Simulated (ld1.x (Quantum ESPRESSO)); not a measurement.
**A TM potential for astatine, from input to tests**

Task: generate the file, and judge it by its errors in other configurations, its logarithmic derivatives, its ghosts and its cutoff.

Method: ld1.x (Quantum ESPRESSO) 7.5, PBE, scalar-relativistic.

### 1 The atom and the settings

Typed settings, in words:

```json
{
 "element": "astatine (At, Z = 85)",
 "type": "norm-conserving Troullier–Martins (Kleinman–Bylander form)",
 "frozen core": "[Xe] 4f14",
 "valence charge": "17",
 "reference configuration": "5d10 6s2 6p5",
 "partial waves": "6s (bound): rc 1.80 bohr; 6p (bound): rc 1.75 bohr; 5d (bound): rc 1.45 bohr",
 "local potential": "all-electron potential smoothed inside 1.30 bohr (lloc = -1)",
 "core correction": "Bessel-smoothed model core inside 1.50 bohr"
}
```

The outer shells as boxes (Hund's rule for the drawing; the calculation is spin-unpolarised):

```
[Xe] core
4f [↑↓][↑↓][↑↓][↑↓][↑↓][↑↓][↑↓]
5d [↑↓][↑↓][↑↓][↑↓][↑↓]
6s [↑↓]
6p [↑↓][↑↓][↑ ]
```

An earlier all-electron run gives the scale for the radii.

All-electron outer shells of the reference configuration (PBE, scalar-relativistic, ld1.x):

```csv
shell,level (eV),outermost node (bohr),outermost maximum (bohr)
5s,-186.52,0.43,0.74
5p,-116.83,0.46,0.82
5d,-39.62,0.49,0.97
6s,-19.37,0.93,1.70
6p,-6.67,1.07,2.19
```

### 2 Generating the potential

The input, At.in:

```
 &input
   title='At', zed=85., rel=1, dft='PBE', iswitch=3,
   config='[Xe] 4f14 5d10 6s2 6p5',
   nld=3, rlderiv=1.95, eminld=-5.0, emaxld=5.0, deld=0.02
 /
 &inputp
   pseudotype=2, tm=.true., lloc=-1, rcloc=1.30,
   nlcc=.true., new_core_ps=.true., rcore=1.50,
   file_pseudopw='At.UPF', file_wfcaegen='ae.wfc', file_wfcncgen='nc.wfc', file_beta='beta', file_chi='chi'
 /
3
6S  1  0   2.00   0.00  1.80  1.80  0.0
6P  2  1   5.00   0.00  1.75  1.75  0.0
5D  3  2  10.00   0.00  1.45  1.45  0.0
 &test
   configts(1)='5d10 6s2 6p5'
 /
```

Launch:

```sh
$ ld1.x < At.in > At.out
```

What the program wrote to At.out (without the banner and most projector matrices):

```text
     Program LD1 v.7.5
     --------------------------- All-electron run ----------------------------

     At
     scalar relativistic calculation

     atomic number is 85.00
     dft =PBE   lsd =0 sic =0 latt =0  beta=0.20 tr2=1.0E-14
     Exchange-correlation= PBE
                           (   1   4   3   4   0   0   0)
     mesh =1285 r(mesh) = 100.21809 a.u. xmin = -7.00 dx = 0.01250
     1 Ry =  13.60569312 eV, c = 137.03599908

     n l     nl                  e(Ry)          e(Ha)          e(eV)
     1 0     1S 1( 2.00)     -7051.8143     -3525.9072    -95944.8215
     2 0     2S 1( 2.00)     -1278.3993      -639.1996    -17393.5081
     2 1     2P 1( 6.00)     -1086.8586      -543.4293    -14787.4641
     3 0     3S 1( 2.00)      -311.9139      -155.9569     -4243.8047
     3 1     3P 1( 6.00)      -257.5942      -128.7971     -3504.7476
     4 0     4S 1( 2.00)       -73.4660       -36.7330      -999.5559
     4 1     4P 1( 6.00)       -55.6838       -27.8419      -757.6169
     3 2     3D 1(10.00)      -204.8386      -102.4193     -2786.9709
     5 0     5S 1( 2.00)       -13.7093        -6.8546      -186.5245
     5 1     5P 1( 6.00)        -8.5867        -4.2934      -116.8281
     4 2     4D 1(10.00)       -35.9179       -17.9590      -488.6882
     4 3     4F 1(14.00)       -14.2949        -7.1475      -194.4923
     5 2     5D 1(10.00)        -2.9123        -1.4561       -39.6237
     6 0     6S 1( 2.00)        -1.4240        -0.7120       -19.3740
     6 1     6P 1( 5.00)        -0.4900        -0.2450        -6.6669

     final scf error:  7.9E-16 reached in  26 iterations

     Etot =  -45735.860677 Ry,  -22867.930338 Ha, -622268.085087 eV

     Ekin =   52288.473810 Ry,   26144.236905 Ha,  711420.928535 eV
     Encl = -114639.010834 Ry,  -57319.505417 Ha,-1559743.201325 eV
     Eh   =   17436.947746 Ry,    8718.473873 Ha,  237241.760040 eV
     Exc  =    -822.271400 Ry,    -411.135700 Ha,  -11187.572337 eV

     normalization and overlap integrals

     s(1S/1S) =  1.000000  <r> =   0.0153  <r2> =    0.0003  r(max) =   0.0093
     s(2S/2S) =  1.000000  <r> =   0.0643  <r2> =    0.0049  r(max) =   0.0541
     s(2P/2P) =  1.000000  <r> =   0.0588  <r2> =    0.0042  r(max) =   0.0454
     s(3S/3S) =  1.000000  <r> =   0.1659  <r2> =    0.0315  r(max) =   0.1526
     s(3P/3P) =  1.000000  <r> =   0.1685  <r2> =    0.0329  r(max) =   0.1545
     s(4S/4S) =  1.000000  <r> =   0.3632  <r2> =    0.1488  r(max) =   0.3438
     s(4P/4P) =  1.000000  <r> =   0.3884  <r2> =    0.1713  r(max) =   0.3614
     s(3D/3D) =  1.000000  <r> =   0.1528  <r2> =    0.0273  r(max) =   0.1265
     s(5S/5S) =  1.000000  <r> =   0.7885  <r2> =    0.6956  r(max) =   0.7370
     s(5P/5P) =  1.000000  <r> =   0.8950  <r2> =    0.9011  r(max) =   0.8248
     s(4D/4D) =  1.000000  <r> =   0.4064  <r2> =    0.1903  r(max) =   0.3706
     s(4F/4F) =  1.000000  <r> =   0.4177  <r2> =    0.2071  r(max) =   0.3270
     s(5D/5D) =  1.000000  <r> =   1.1226  <r2> =    1.4476  r(max) =   0.9703
     s(6S/6S) =  1.000000  <r> =   1.9533  <r2> =    4.3023  r(max) =   1.7029
     s(6P/6P) =  1.000000  <r> =   2.6349  <r2> =    7.9908  r(max) =   2.1866

     ------------------------ End of All-electron run ------------------------

     --------------------- Generating NC pseudopotential ---------------------

      Generating local potential from pseudized AE potential:
      Matching radius rcloc =   1.3000

      Local pseudo, rcloc= 1.293 Estimated cut-off energy=    15.05 Ry

      Computing core charge for nlcc:

       r > 1.50 : true rho core
      Core charge pseudized with two Bessel functions
      Integrated core pseudo-charge :   8.09

      Wfc   6S  rcut= 1.790  Using Troullier-Martins method

      Wfc   6P  rcut= 1.746  Using Troullier-Martins method

      Wfc   5D  rcut= 1.466  Using Troullier-Martins method

     ------------------- End of pseudopotential generation -------------------

     [... the all-electron block is printed once more ...]


     Computing logarithmic derivative in   1.94181
     Computing logarithmic derivative in   1.94181
     Computing the partial wave expansion
     R is outside the sphere for l=    0 j= 0.00
     R is outside the sphere for l=    1 j= 0.00
     R is outside the sphere for l=    2 j= 0.00

     ---------------------- Testing the pseudopotential ----------------------

     At
     scalar relativistic calculation

     atomic number is 85.00   valence charge is 17.00
     dft =PBE   lsd =0 sic =0 latt =0  beta=0.20 tr2=1.0E-14
     mesh =1285 r(mesh) = 100.21809 xmin = -7.00 dx = 0.01250

     n l     nl             e AE (Ry)        e PS (Ry)    De AE-PS (Ry)
     3 2     5D   1(10.00)       -2.91229       -2.91231        0.00002
     1 0     6S   1( 2.00)       -1.42396       -1.42397        0.00001
     2 1     6P   1( 5.00)       -0.49001       -0.49000       -0.00001

     eps = 9.0E-16  iter =  6

     Etot =  -45735.860677 Ry,  -22867.930338 Ha, -622268.085087 eV
     Etotps =  -206.211995 Ry,    -103.105998 Ha,   -2805.657123 eV

     Ekin =      96.938306 Ry,      48.469153 Ha,    1318.912848 eV
     Encl =    -441.936914 Ry,    -220.968457 Ha,   -6012.858038 eV
     Ehrt =     161.996302 Ry,      80.998151 Ha,    2204.071978 eV
     Ecxc =     -38.396853 Ry,     -19.198426 Ha,    -522.415796 eV
     (Ecc =     -13.694251 Ry,      -6.847126 Ha,    -186.319778 eV)
     Epseu=      15.187163 Ry,       7.593582 Ha,     206.631885 eV

     ---------------------- End of pseudopotential test ----------------------
```

Run time: 1.7 s. Hardware: 1 thread of Neoverse-V1, shared host. This counts the later configuration tests of the new file too.

All-electron and pseudo partial waves u(r) = r·R(r), from the program's wave files:

| r (bohr) | 5d AE | 5d PS | 6p AE | 6p PS |
| --- | --- | --- | --- | --- |
| 0.090 | 0.3871 | 0.0041 | -0.0993 | 0.0051 |
| 0.180 | -0.0428 | 0.0315 | -0.0290 | 0.0196 |
| 0.270 | -0.5167 | 0.0993 | 0.1970 | 0.0419 |
| 0.360 | -0.5022 | 0.2143 | 0.1672 | 0.0693 |
| 0.450 | -0.1782 | 0.3701 | -0.0117 | 0.0987 |
| 0.540 | 0.2239 | 0.5493 | -0.1916 | 0.1274 |
| 0.630 | 0.5763 | 0.7281 | -0.3029 | 0.1533 |
| 0.720 | 0.8333 | 0.8826 | -0.3336 | 0.1760 |
| 0.810 | 0.9914 | 0.9949 | -0.2972 | 0.1960 |
| 0.900 | 1.0664 | 1.0569 | -0.2152 | 0.2152 |
| 0.990 | 1.0782 | 1.0699 | -0.1072 | 0.2360 |
| 1.080 | 1.0467 | 1.0424 | 0.0111 | 0.2613 |
| 1.170 | 0.9876 | 0.9862 | 0.1289 | 0.2933 |
| 1.260 | 0.9128 | 0.9125 | 0.2394 | 0.3342 |
| 1.350 | 0.8309 | 0.8309 | 0.3386 | 0.3842 |
| 1.440 | 0.7476 | 0.7476 | 0.4248 | 0.4415 |
| 1.530 | 0.6668 | 0.6668 | 0.4976 | 0.5015 |
| 1.620 | 0.5906 | 0.5906 | 0.5574 | 0.5577 |
| 1.710 | 0.5203 | 0.5203 | 0.6048 | 0.6048 |
| 1.800 | 0.4564 | 0.4564 | 0.6411 | 0.6411 |
| 1.890 | 0.3988 | 0.3988 | 0.6676 | 0.6676 |
| 1.980 | 0.3475 | 0.3475 | 0.6854 | 0.6854 |
| 2.070 | 0.3021 | 0.3021 | 0.6955 | 0.6955 |
| 2.160 | 0.2621 | 0.2621 | 0.6993 | 0.6993 |
| 2.250 | 0.2270 | 0.2270 | 0.6975 | 0.6975 |
| 2.340 | 0.1963 | 0.1963 | 0.6912 | 0.6912 |

(Continued in part 2 of 2.)
